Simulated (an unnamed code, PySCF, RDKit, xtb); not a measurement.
# Solving CH3GeI, step by step, part 2 of 2

Given the formula CH3GeI and nothing else, which arrangement of the atoms is the most stable in the gas at 298.15 K, and what are its properties?

xtb, the unnamed code and PySCF; isolated molecules. Earlier steps stand in the parts before.

## (12) Density, orbitals and dipole (PBE0/def2-TZVPD)

File input.yaml:

```yaml
crystal:
  periodic: [false, false, false]
  atoms:
    - {symbol: C, position_ang: [-3.061642, -0.485062, -0.066335]}
    - {symbol: Ge, position_ang: [-4.032570, -1.156971, 1.536993]}
    - {symbol: I, position_ang: [-2.343401, -2.988637, 2.196862]}
    - {symbol: H, position_ang: [-2.056160, -0.125668, 0.212158]}
    - {symbol: H, position_ang: [-3.621048, 0.338742, -0.538793]}
    - {symbol: H, position_ang: [-2.920358, -1.294862, -0.802462]}
basis:
  gaussian: {orbitals: def2-TZVPD}
magnetization: {spin_polarized: false}
hamiltonian: {xc: pbe0}
output: {forces: true, orbitals: {seedname: orbitals}}
```

The run is started by

```console
$ dft run input.yaml --threads 1 --pin off --max-ram 2610MiB --events-out events.jsonl --progress --plain --runs-dir runs
```

Output (excerpt; [...] marks lines left out):

```text
Warning: RAYON_NUM_THREADS=1 ignored (pool sized by the plan → 1); use --threads N
Functional definition: PBE0
  name "PBE0"
[...]
1212 factors; their error is unknown
[...]
mean field -65698.28511767 eV, -2414.3674461771 hartree, gradient 6.5e-5 eV, S^2 0.000000; 0 other end points of the search recorded, 0 dependent functions left out
[...]
reference -65698.28515263 eV, -2414.3674474620 hartree; 33, 33 occupied and 144, 144 virtual orbitals, 1212 factors
Total energy: -65698.28515263 eV, -2414.3674474620 hartree
Atom 0 at    -3.061642    -0.485062    -0.066335 Å, force     0.159684     0.093977    -0.244606 eV/Å
Atom 1 at    -4.032570    -1.156971     1.536993 Å, force     0.102078    -0.048763    -0.031542 eV/Å
Atom 2 at    -2.343401    -2.988637     2.196862 Å, force    -0.063976     0.071440    -0.027265 eV/Å
Atom 3 at    -2.056160    -0.125668     0.212158 Å, force    -0.285856    -0.099017    -0.051356 eV/Å
Atom 4 at    -3.621048     0.338742    -0.538793 Å, force     0.146036    -0.227618     0.137847 eV/Å
Atom 5 at    -2.920358    -1.294862    -0.802462 Å, force    -0.057967     0.209980     0.216921 eV/Å
Dipole moment:    -0.165075     0.349114    -0.259991 e Å
```

Wall time 13 s (1 thread of Arm Neoverse V1, shared host).

## (13) Frequencies after a tight-binding relaxation (GFN2-xTB)

File start.xyz:

```xyz
6
c814a
C     -3.061642    -0.485062    -0.066335
Ge    -4.032570    -1.156971     1.536993
I     -2.343401    -2.988637     2.196862
H     -2.056160    -0.125668     0.212158
H     -3.621048     0.338742    -0.538793
H     -2.920358    -1.294862    -0.802462
```

The run is started by

```console
$ xtb start.xyz --gfn 2 --ohess tight
```

Output (excerpt; [...] marks lines left out):

```text
* xtb version 6.7.1
[...]
          :  # basis functions                  27          :
[...]
          :  # electrons                        18          :
[...]
          :  Hamiltonian                  GFN2-xTB          :
[...]
          :  net charge                          0          :
          :  unpaired electrons                  0          :
[...]
   *** convergence criteria satisfied after 15 iterations ***
[...]
   *** GEOMETRY OPTIMIZATION CONVERGED AFTER 7 ITERATIONS ***
[...]
   *** convergence criteria satisfied after 3 iterations ***
[...]
         ::                     SUMMARY                     ::
         :::::::::::::::::::::::::::::::::::::::::::::::::::::
         :: total energy              -9.473647713785 Eh    ::
         :: gradient norm              0.000065399687 Eh/a0 ::
         :: HOMO-LUMO gap              2.923104581459 eV    ::
         ::.................................................::
         :: SCC energy                -9.531650295795 Eh    ::
         :: -> isotropic ES           -0.008361008685 Eh    ::
         :: -> anisotropic ES          0.000689982365 Eh    ::
         :: -> anisotropic XC         -0.007254750984 Eh    ::
         :: -> dispersion             -0.003718694029 Eh    ::
         :: repulsion energy           0.058002582010 Eh    ::
         :: add. restraining           0.000000000000 Eh    ::
         :: total charge               0.000000000000 e     ::
         :::::::::::::::::::::::::::::::::::::::::::::::::::::
[...]
         9        2.0000           -0.3843968             -10.4600 (HOMO)
        10                         -0.2769746              -7.5369 (LUMO)
[...]
     #   Z          covCN         q      C6AA      α(0)
     1   6          3.648    -0.196    24.750     7.148
     2  32          1.746     0.295   249.051    32.987
     3  53          0.877    -0.210   387.482    33.981
     4   1          0.924     0.045     2.389     2.417
     5   1          0.924     0.022     2.702     2.571
     6   1          0.924     0.045     2.388     2.417
[...]
          | TOTAL ENERGY               -9.473647713785 Eh   |
          | TOTAL ENTHALPY             -9.432422850704 Eh   |
          | TOTAL FREE ENERGY          -9.469671331245 Eh   |
          | GRADIENT NORM               0.000065318103 Eh/α |
[...]
```

## (14) Electronic excitations (TD-PBE0/def2-SVPD)

An in-house driver calls PySCF's response routines at TD-PBE0/def2-SVPD; it has no typed input.

Output:

```text
coarse grid: 28040 points
cycle   1  E = -2411.8394859783  dE = -2.995e+01  |g| = 3.198e+00  |ddm| = 1.024e+01
cycle   2  E = -2404.1985097182  dE =  7.641e+00  |g| = 4.256e+00  |ddm| = 2.895e+01
cycle   3  E = -2413.0326001654  dE = -8.834e+00  |g| = 1.423e+00  |ddm| = 2.796e+01
cycle   4  E = -2413.7979675874  dE = -7.654e-01  |g| = 8.636e-01  |ddm| = 3.744e+00
cycle   5  E = -2414.0431233010  dE = -2.452e-01  |g| = 2.122e-01  |ddm| = 1.354e+00
cycle   6  E = -2414.0543453917  dE = -1.122e-02  |g| = 7.558e-02  |ddm| = 4.104e-01
cycle   7  E = -2414.0562367085  dE = -1.891e-03  |g| = 1.635e-02  |ddm| = 1.354e-01
cycle   8  E = -2414.0563163695  dE = -7.966e-05  |g| = 7.793e-03  |ddm| = 3.102e-02
cycle   9  E = -2414.0563340515  dE = -1.768e-05  |g| = 1.479e-03  |ddm| = 1.047e-02
cycle  10  E = -2414.0563347156  dE = -6.641e-07  |g| = 3.609e-04  |ddm| = 3.081e-03
final grid: 54408 points
cycle  11  E = -2414.0563925657  dE = -2.631e-08  |g| = 4.094e-04  |ddm| = 2.928e-03
cycle  12  E = -2414.0563925006  dE =  6.507e-08  |g| = 5.674e-04  |ddm| = 1.536e-03
cycle  13  E = -2414.0563926318  dE = -1.312e-07  |g| = 7.816e-05  |ddm| = 9.515e-04
cycle  14  E = -2414.0563926328  dE = -9.991e-10  |g| = 5.328e-06  |ddm| = 9.122e-05
converged SCF energy = -2414.0563926328

Static polarisability (au): isotropic 86.328, principal 64.665 79.940 114.380

Singlet excitations
state   eV       nm        f      main configurations
  1   2.5626    483.8   0.00663   H->L 1.00
  2   3.5812    346.2   0.00403   H-1->L 1.00
  3   3.9764    311.8   0.02605   H-2->L 0.92
  4   4.6116    268.9   0.00051   H-3->L 0.99
  5   4.8409    256.1   0.11836   H->L+1 0.89
  6   5.6529    219.3   0.00208   H-2->L+1 0.99
  7   5.8449    212.1   0.17425   H-1->L+1 0.86
  8   6.2071    199.7   0.05240   H->L+2 0.92

Triplet excitations (Tamm-Dancoff, eV): 1.7010 3.2222 3.2662
```

The roots found:

```tsv
excited state	energy (eV)	strength
1	2.563	0.0066
2	3.581	0.0040
3	3.976	0.0261
4	4.612	0.0005
5	4.841	0.1184
6	5.653	0.0021
7	5.845	0.1742
8	6.207	0.0524
```

## (15) The cation at the same geometry (PBE0/def2-TZVPD)

Edit input.yaml of step 12 so:

```diff
@@ -11,4 +11,4 @@
   gaussian: {orbitals: def2-TZVPD}
-magnetization: {spin_polarized: false}
+total_charge: 1
+magnetization: {spin_polarized: true, initial_magnetization: 1}
 hamiltonian: {xc: pbe0}
-output: {forces: true, orbitals: {seedname: orbitals}}
```

The run is started by

```console
$ dft run input.yaml --threads 1 --pin off --max-ram 2610MiB --events-out events.jsonl --progress --plain --runs-dir runs
```

Output:

```text
Warning: RAYON_NUM_THREADS=1 ignored (pool sized by the plan → 1); use --threads N
[... 2 set-up lines as earlier in the session ...]
  parameter a = 0.25
  parameter kappa = 0.804
  parameter beta = 0.06672455060314922
  exchange = (1 - a)*pbe_x(kappa = kappa, mu = beta*pi^2/3) + a*exact_x
  correlation = pbe_c(beta = beta)
1212 factors; their error is unknown
mean field evaluation 1: about -65677.2619 eV, gradient 5.0e1 eV
mean field evaluation 2: about -65644.4806 eV, gradient 8.0e1 eV
mean field evaluation 4: about -65688.9230 eV, gradient 7.6e0 eV
mean field evaluation 8: about -65689.2186 eV, gradient 1.5e-1 eV
mean field evaluation 16: about -65689.6791 eV, gradient 4.3e-3 eV
mean field evaluation 32: about -65689.5075 eV, gradient 1.5e0 eV
mean field -65689.67908665 eV, -2414.0511803708 hartree, gradient 1.0e-5 eV, S^2 0.759869; 4 other end points of the search recorded, 0 dependent functions left out
reference -65689.67911337 eV, -2414.0511813525 hartree; 33, 32 occupied and 144, 145 virtual orbitals, 1212 factors
Total energy: -65689.67911337 eV, -2414.0511813525 hartree
```

Wall time 29 s (1 thread of Arm Neoverse V1, shared host); peak memory 0.54 GiB.

Difference from the parent: 8.61 eV.

## (16) The anion at the same geometry (PBE0/def2-TZVPD)

File input.yaml:

```yaml
crystal:
  periodic: [false, false, false]
  atoms:
    - symbol: C
      position_ang: [-3.061642, -0.485062, -0.066335]
    - symbol: Ge
      position_ang: [-4.032570, -1.156971, 1.536993]
    - symbol: I
      position_ang: [-2.343401, -2.988637, 2.196862]
    - symbol: H
      position_ang: [-2.056160, -0.125668, 0.212158]
    - symbol: H
      position_ang: [-3.621048, 0.338742, -0.538793]
    - symbol: H
      position_ang: [-2.920358, -1.294862, -0.802462]
basis:
  gaussian:
    orbitals: def2-TZVPD
total_charge: -1
magnetization:
  spin_polarized: true
  initial_magnetization: 1
hamiltonian:
  xc: {name: PBE0}
scf:
  lower_state_search: off
```

The run is started by

```console
$ dft run input.yaml --threads 1 --pin off --max-ram 2610MiB --events-out events.jsonl --progress --plain --runs-dir runs
```

Output (excerpt; [...] marks lines left out):

```text
Warning: RAYON_NUM_THREADS=1 ignored (pool sized by the plan → 1); use --threads N
[... 2 set-up lines as earlier in the session ...]
[...]
1212 factors; their error is unknown
[...]
mean field -65699.46111437 eV, -2414.4106632588 hartree, gradient 9.8e-6 eV, S^2 0.755824; 0 other end points of the search recorded, 0 dependent functions left out
reference -65699.46116040 eV, -2414.4106649504 hartree; 34, 33 occupied and 143, 144 virtual orbitals, 1212 factors
Total energy: -65699.46116040 eV, -2414.4106649504 hartree
Checks for a lower state left out: stability, starts, cluster_reference, orbital_swaps, neighbouring_geometries, increment
```

It took 11 s on 1 thread of Arm Neoverse V1, shared host.

Parent less the species with the added electron: 1.18 eV.

## (17) The triplet at the same geometry (PBE0/def2-TZVPD)

File input.yaml:

```yaml
crystal:
  periodic: [false, false, false]
  atoms:
    - {symbol: C, position_ang: [-3.061642, -0.485062, -0.066335]}
    - {symbol: Ge, position_ang: [-4.032570, -1.156971, 1.536993]}
    - {symbol: I, position_ang: [-2.343401, -2.988637, 2.196862]}
    - {symbol: H, position_ang: [-2.056160, -0.125668, 0.212158]}
    - {symbol: H, position_ang: [-3.621048, 0.338742, -0.538793]}
    - {symbol: H, position_ang: [-2.920358, -1.294862, -0.802462]}
basis:
  gaussian:
    orbitals: def2-TZVPD
magnetization:
  spin_polarized: true
  initial_magnetization: 2
hamiltonian:
  xc: pbe0
```

The run is started by

```console
$ dft run input.yaml --threads 1 --pin off --max-ram 2610MiB --events-out events.jsonl --progress --plain --runs-dir runs
```

Output (excerpt; [...] marks lines left out):

```text
Warning: RAYON_NUM_THREADS=1 ignored (pool sized by the plan → 1); use --threads N
[... 7 set-up lines as earlier in the session ...]
1212 factors; their error is unknown
mean field evaluation 1: about -65689.5788 eV, gradient 3.7e1 eV
mean field evaluation 2: about -65679.9960 eV, gradient 5.1e1 eV
mean field evaluation 4: about -65695.9887 eV, gradient 4.9e0 eV
mean field evaluation 8: about -65696.1067 eV, gradient 2.0e-1 eV
mean field evaluation 16: about -65696.5658 eV, gradient 8.7e-4 eV
mean field -65696.56575352 eV, -2414.3042607103 hartree, gradient 1.3e-5 eV, S^2 2.005972; 0 other end points of the search recorded, 0 dependent functions left out
reference -65696.56578955 eV, -2414.3042620342 hartree; 34, 32 occupied and 143, 145 virtual orbitals, 1212 factors
Total energy: -65696.56578955 eV, -2414.3042620342 hartree
```

Wall time 18 s (1 thread of Arm Neoverse V1, shared host); peak memory 0.55 GiB.

It lies 1.72 eV above the singlet.

## (18) Stability of the closed-shell solution (PBE0/def2-SVP)

File run.py:

```python
from pyscf import gto, dft

molecule = gto.M(
    atom='''
C       -3.061642      -0.485062      -0.066335
Ge      -4.032570      -1.156971       1.536993
I       -2.343401      -2.988637       2.196862
H       -2.056160      -0.125668       0.212158
H       -3.621048       0.338742      -0.538793
H       -2.920358      -1.294862      -0.802462
''',
    verbose=3,
    ecp={'I': 'def2-svp'},
    max_memory=1860,
    charge=0,
    spin=0,
    basis='def2-svp',
)

mf = dft.RKS(molecule)
mf.xc = 'pbe0'
mf = mf.density_fit(auxbasis='def2-universal-jkfit')
mf.max_cycle = 100
mf.grids.level = 3
mf.kernel()
if not mf.converged:
    mf = mf.newton().run(mf.mo_coeff, mf.mo_occ)

etot = mf.e_tot
print('E = %.10f Eh' % etot)
mo_i, mo_e, stable_i, stable_e = mf.stability(internal=True, external=True, return_status=True)
print('stable: internal', stable_i, 'external', stable_e)
```

The run is started by

```console
$ OMP_NUM_THREADS=1 python run.py
```

Output:

```text
converged SCF energy = -2414.05218664648
E = -2414.0521866465 Eh
<class 'pyscf.df.df_jk.DFRKS'> wavefunction is stable in the internal stability analysis
<class 'pyscf.df.df_jk.DFRKS'> wavefunction is stable in the real -> complex stability analysis
<class 'pyscf.df.df_jk.DFRKS'> wavefunction is stable in the RHF/RKS -> UHF/UKS stability analysis
stable: internal True external True
```

## (19) Summary of results

The summary covers parts 1 to 2.

| quantity | value |
| --- | --- |
| lowest structure found | [CH3][Ge][I], singlet, Cs |
| next finalist | [CH3][Ge][I], triplet, 32.5 kcal/mol higher in G |
| share at equilibrium, among the finalists | 100.0 % |
| funnel | 26 starts, 12 minima at GFN2-xTB, 6 screening runs, 3 relaxed, 3 ranked |
| harmonic wavenumbers, lowest and highest (r2SCAN-D4/def2-SVP) | 66 and 3140 cm⁻¹ |
| rotational constants, same geometry | 0.3284, 0.04555, 0.04031 cm⁻¹ |
| dipole moment (PBE0/def2-TZVPD) | 2.24 D |
| HOMO energy (PBE0/def2-TZVPD) | -6.69 eV |
| LUMO energy (PBE0/def2-TZVPD) | -2.87 eV |
| HOMO–LUMO gap (PBE0/def2-TZVPD) | 3.82 eV |
| lowest excitation (TD-PBE0/def2-SVPD) | 2.56 eV (f = 0.007) |
| strongest of the states computed, same level | 5.84 eV (f = 0.174) |
| lowest triplet excitation, same level, Tamm-Dancoff | 1.70 eV |
| vertical ionisation energy | 8.61 eV |
| vertical electron affinity | 1.18 eV |
| vertical triplet less singlet | +1.72 eV |

In words: The search ends on `[CH3][Ge][I]`. The margin of 32.5 kcal/mol over the next finalist is beyond the usual error of the last level; it says nothing of structures that weren't ranked. HF/STO-3G and r2SCAN-D4/def2-SVP already put its bonding pattern lowest among the structures in one piece. Spin-orbit coupling, which matters for elements this heavy, is left out. The search is not exhaustive (a finite list of starts, one conformer a finalist), so a lower isomer can't be ruled out. Patterns outside the rules of the enumeration were met only by chance. The lowest isomer need not be the one that is made and kept in a bottle, which depends on barriers.
